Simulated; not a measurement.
# C3H9AlO: single point in a Gaussian basis in Python

Wanted for C3H9AlO: a single point in a Gaussian basis. SMILES: CC[O][AlH][CH3].

Computed with an electronic-structure code through its Python package. Level of theory: LC-ωPBE/6-31G*.

### Step 1. Starting point

Bond lengths: C1–C2 1.482 Å, C2–O3 1.426 Å, O3–Al4 1.890 Å, Al4–C5 1.966 Å, C1–H6 1.121 Å, C1–H7 1.152 Å, C1–H8 1.068 Å, C2–H9 1.094 Å, C2–H10 1.128 Å, Al4–H11 1.577 Å, C5–H12 1.108 Å, C5–H13 1.083 Å, C5–H14 1.062 Å. Angles (14 of 22 angles, heavy atoms first): C1–C2–O3 109.5°, C2–O3–Al4 106.3°, O3–Al4–C5 120.9°, C1–C2–H9 107.6°, C1–C2–H10 104.9°, O3–C2–H9 112.5°, O3–C2–H10 112.3°, C2–C1–H6 113.1°, C2–C1–H7 108.9°, C2–C1–H8 113.8°, O3–Al4–H11 117.3°, C5–Al4–H11 121.4°, Al4–C5–H12 111.6°, Al4–C5–H13 105.1°.

The script holds or builds the structure itself.

### Step 2. The script

c3h9alo_energy.py

```python
"""Single point of C3H9AlO in a Gaussian basis."""

from pathlib import Path
import argparse
import json
import warnings

import dft as az
import numpy as np
import pandas as pd

parser = argparse.ArgumentParser(description="Single point of C3H9AlO in a Gaussian basis.")
parser.add_argument("--basis", default="6-31G*", help="basis")
parser.add_argument("--xc", default="lc_wpbe", help="exchange-correlation functional")
args = parser.parse_args()

GEOMETRY = """
C    -0.66770    2.04720    1.31200
C    -0.06260    1.15090    0.29860
O    -1.01790    0.17050   -0.09930
Al   -0.12650   -0.97840   -1.30730
C     0.78560   -2.59920   -0.67080
H     0.00680    2.89110    1.61050
H    -1.57340    2.58360    0.84280
H    -1.00220    1.54110    2.19100
H     0.27000    1.77400   -0.53700
H     0.83140    0.69370    0.81300
H    -0.29970   -0.68390   -2.84720
H     0.11050   -3.23530   -0.06450
H     1.56790   -2.24320   -0.01120
H     1.16470   -3.14140   -1.50180
"""

warnings.simplefilter("ignore", az.DeckWarning)

mol = az.Crystal.molecule()
for line in GEOMETRY.strip().splitlines():
    symbol, *xyz = line.split()
    mol = mol.atom(symbol, [float(v) for v in xyz])

base = mol.calculation()
base = base.basis(gaussian=args.basis)
base = base.functional(args.xc).forces()
base = base.orbitals()
res = base.run(threads=1, backend="cpu", runs_dir="out")
data = res.report

for key in ("converged", "free_energy_ev", "reference_energy_ev", "n_frozen", "n_occupied", "n_virtual"):
    print(f"{key:22s} {data[key]}")

state = data["mean_field"]["state"]
print(f"mean field: {state['energy']['hartree']:.7f} Ha, <S^2> = {abs(state['spin_squared']):.4f}, stability: {state.get('stability', {}).get('kind')}")

symbols = [site.symbol for site in mol.cartesian_sites]
forces = np.array(data["forces_ev_ang"])
print("largest force", round(float(np.linalg.norm(forces, axis=1).max()), 4), "eV/A, rms", round(float(np.sqrt((forces ** 2).mean())), 4))

charges = data["charge_distribution"]
table = pd.DataFrame({"atom": symbols, "mulliken": charges["mulliken_charges_e"], "lowdin": charges["lowdin_charges_e"]})
print(table.round(3).to_string())
print("dipole (e A):", np.round(charges["dipole_moment_e_ang"], 4) + 0.0)

lines = Path(data["orbitals_path"]).read_text().splitlines()
field_of = lambda key: [line.split("=")[1].strip() for line in lines if line.startswith(key)]
orbitals = [(27.211386 * float(e), s, float(n)) for e, s, n in zip(field_of("Ene="), field_of("Spin="), field_of("Occup="))]
homo = max(e for e, _, n in orbitals if n > 0.5)
lumo = min(e for e, _, n in orbitals if n < 0.5)
print(f"HOMO {homo:.3f} eV, LUMO {lumo:.3f} eV, gap {lumo - homo:.3f} eV")
with open("c3h9alo.json", "w") as handle:
    json.dump({k: data[k] for k in ("free_energy_ev", "reference_energy_ev", "n_occupied", "n_virtual")}, handle, indent=1)
```

### Step 3. The input behind the calls

The package turns the script's settings into the engine's input:

```yaml
crystal:
  periodic: [false, false, false]
  atoms:
    - { symbol: C, position_ang: [-0.6677, 2.0472, 1.312] }
    - { symbol: C, position_ang: [-0.0626, 1.1509, 0.2986] }
    - { symbol: O, position_ang: [-1.0179, 0.1705, -0.0993] }
    - { symbol: Al, position_ang: [-0.1265, -0.9784, -1.3073] }
    - { symbol: C, position_ang: [0.7856, -2.5992, -0.6708] }
    - { symbol: H, position_ang: [0.0068, 2.8911, 1.6105] }
    - { symbol: H, position_ang: [-1.5734, 2.5836, 0.8428] }
    - { symbol: H, position_ang: [-1.0022, 1.5411, 2.191] }
    - { symbol: H, position_ang: [0.27, 1.774, -0.537] }
    - { symbol: H, position_ang: [0.8314, 0.6937, 0.813] }
    - { symbol: H, position_ang: [-0.2997, -0.6839, -2.8472] }
    - { symbol: H, position_ang: [0.1105, -3.2353, -0.0645] }
    - { symbol: H, position_ang: [1.5679, -2.2432, -0.0112] }
    - { symbol: H, position_ang: [1.1647, -3.1414, -1.5018] }
basis:
  gaussian:
    orbitals: "6-31G*"
hamiltonian:
  xc: lc_wpbe
output:
  orbitals: {}
  forces: true
```

### Step 4. The run

The run is started by

```sh
$ python c3h9alo_energy.py
```

The program printed:

```text
converged              True
free_energy_ev         -11896.43073174512
reference_energy_ev    -11896.43073174512
n_frozen               0
n_occupied             [24, 24]
n_virtual              [73, 73]
mean field: -437.1857657 Ha, <S^2> = 0.0000, stability: minimum
largest force 3.4669 eV/A, rms 0.9682
   atom  mulliken  lowdin
0     C    -0.499  -0.363
1     C    -0.080  -0.190
2     O    -0.605  -0.207
3    Al     0.735   0.292
4     C    -0.792  -0.520
5     H     0.149   0.122
6     H     0.162   0.129
7     H     0.185   0.130
8     H     0.151   0.123
9     H     0.130   0.118
10    H    -0.116  -0.092
11    H     0.196   0.159
12    H     0.186   0.151
13    H     0.198   0.149
dipole (e A): [ 0.3771 -0.0843 -0.0407]
HOMO -9.739 eV, LUMO 1.071 eV, gap 10.811 eV
```

It took 6.2 s on 1 thread of Arm Neoverse V1, shared host; peak memory 0.28 GiB.

It wrote c3h9alo.json:

```json
{
 "free_energy_ev": -11896.43073174512,
 "reference_energy_ev": -11896.43073174512,
 "n_occupied": [
  24,
  24
 ],
 "n_virtual": [
  73,
  73
 ]
}
```

### Step 5. Size and end state of the run

From the engine's report, whether the script printed it or not:

```
             item         value
SCF cycles in all            18
         orbitals            97
total energy (eV)  -11896.43073
```

### Step 6. The molecule's orbitals and density

The fields below are evaluated on a grid from the run's orbitals.

Frontier orbitals at LC-ωPBE/6-31G*, with the share of their density that lies nearest to each atom:

```
orbital  energy (eV)                     lies on
   HOMO        -9.74    O3 63 %, H10 8 %, H9 7 %
   LUMO         1.07  Al4 44 %, H11 20 %, H9 7 %
```

ELF in a plane through or near 5 of the atoms.

Ten even steps from '0' (0.00) to '9' (1.00):
```
0000000000000000000000000000
0000000000000000000000000000
0000000015630000000000000000
0000000499998200000000000000
0000001899999600000000000000
0000001899999400000000000000
0000000279875100000011000000
0000000022120211120144100000
0002764351781444442575200000
0007999787101455267574200000
0006999428721234387556200000
0002466336410014345665310000
0000124565200012005642000000
0000012333100000003520000000
0000000000000000000100000000
0000000000000000000000000000
0000000000000000000000000000
0000000000000000000000000000
0000000000000000000000000000
0000000000000000000000000000
```
The map spans 12.5 Å across and 10.0 Å up, centred on the molecule. Atoms in the plane (x, y in Å): C1 (2.5, -0.3), C2 (1.2, 0.1), Al4 (-1.4, 0.9), C5 (-2.7, -0.5), H11 (-1.7, 2.4).

log10 of the density (e/Å³) in the same plane.

Values, 10 rows by 14 columns:
```
-4.0 -4.0 -4.0 -4.0 -4.0 -4.0 -4.0 -4.0 -4.0 -4.0 -4.0 -4.0 -4.0 -4.0
-4.0 -4.0 -4.0 -3.7 -2.7 -2.3 -2.7 -3.7 -4.0 -4.0 -4.0 -4.0 -4.0 -4.0
-4.0 -4.0 -4.0 -2.6 -1.3 -0.3 -1.2 -2.5 -3.1 -3.5 -4.0 -4.0 -4.0 -4.0
-4.0 -4.0 -3.2 -2.2 -1.0 -0.2 -0.8 -1.5 -1.5 -1.9 -2.1 -2.7 -3.9 -4.0
-4.0 -3.3 -1.7 -1.0 -0.7  1.2 -0.1 -0.2 -0.1 -0.6 -0.6 -1.6 -2.9 -4.0
-4.0 -2.9 -1.0  0.1  0.9 -0.5 -1.0 -0.3  0.2  0.3  0.1 -1.1 -2.6 -4.0
-4.0 -3.5 -1.9 -0.7 -0.2 -1.2 -2.1 -1.6 -1.3 -0.7 -0.8 -1.8 -3.1 -4.0
-4.0 -4.0 -3.1 -2.1 -1.8 -2.3 -3.3 -3.1 -2.8 -2.3 -2.3 -3.1 -4.0 -4.0
-4.0 -4.0 -4.0 -4.0 -3.8 -4.0 -4.0 -4.0 -4.0 -4.0 -4.0 -4.0 -4.0 -4.0
-4.0 -4.0 -4.0 -4.0 -4.0 -4.0 -4.0 -4.0 -4.0 -4.0 -4.0 -4.0 -4.0 -4.0
```
The map spans 12.5 Å across and 10.0 Å up, centred on the molecule. Atoms in the plane (x, y in Å): C1 (2.5, -0.3), C2 (1.2, 0.1), Al4 (-1.4, 0.9), C5 (-2.7, -0.5), H11 (-1.7, 2.4).

On the surface of density 0.002 e/bohr³ the electrostatic potential runs from -1.80 V near O3 to 3.37 V near Al4.

### Step 7. Summary of results

```
                       quantity           value
                   total energy  -11896.4307 eV
                  largest force      3.467 eV/Å
                  dipole moment          1.87 D
HOMO-LUMO gap of the mean field        10.81 eV
```

Forces reach 3.47 eV/Å, so the atoms aren't at rest. Total energies depend on the basis set; only differences at equal settings carry meaning. The geometry is a force-field or estimated start, not a minimum of this method, and the basis set is short of its limit. The Löwdin charges here are taken after orthogonalising the functions within each atom; they differ from plain Löwdin charges, and their signs can be unphysical. Levels such as HOMO and LUMO are orbital energies: with a density functional they aren't the ionisation energy and electron affinity, and their gap isn't the fundamental gap.
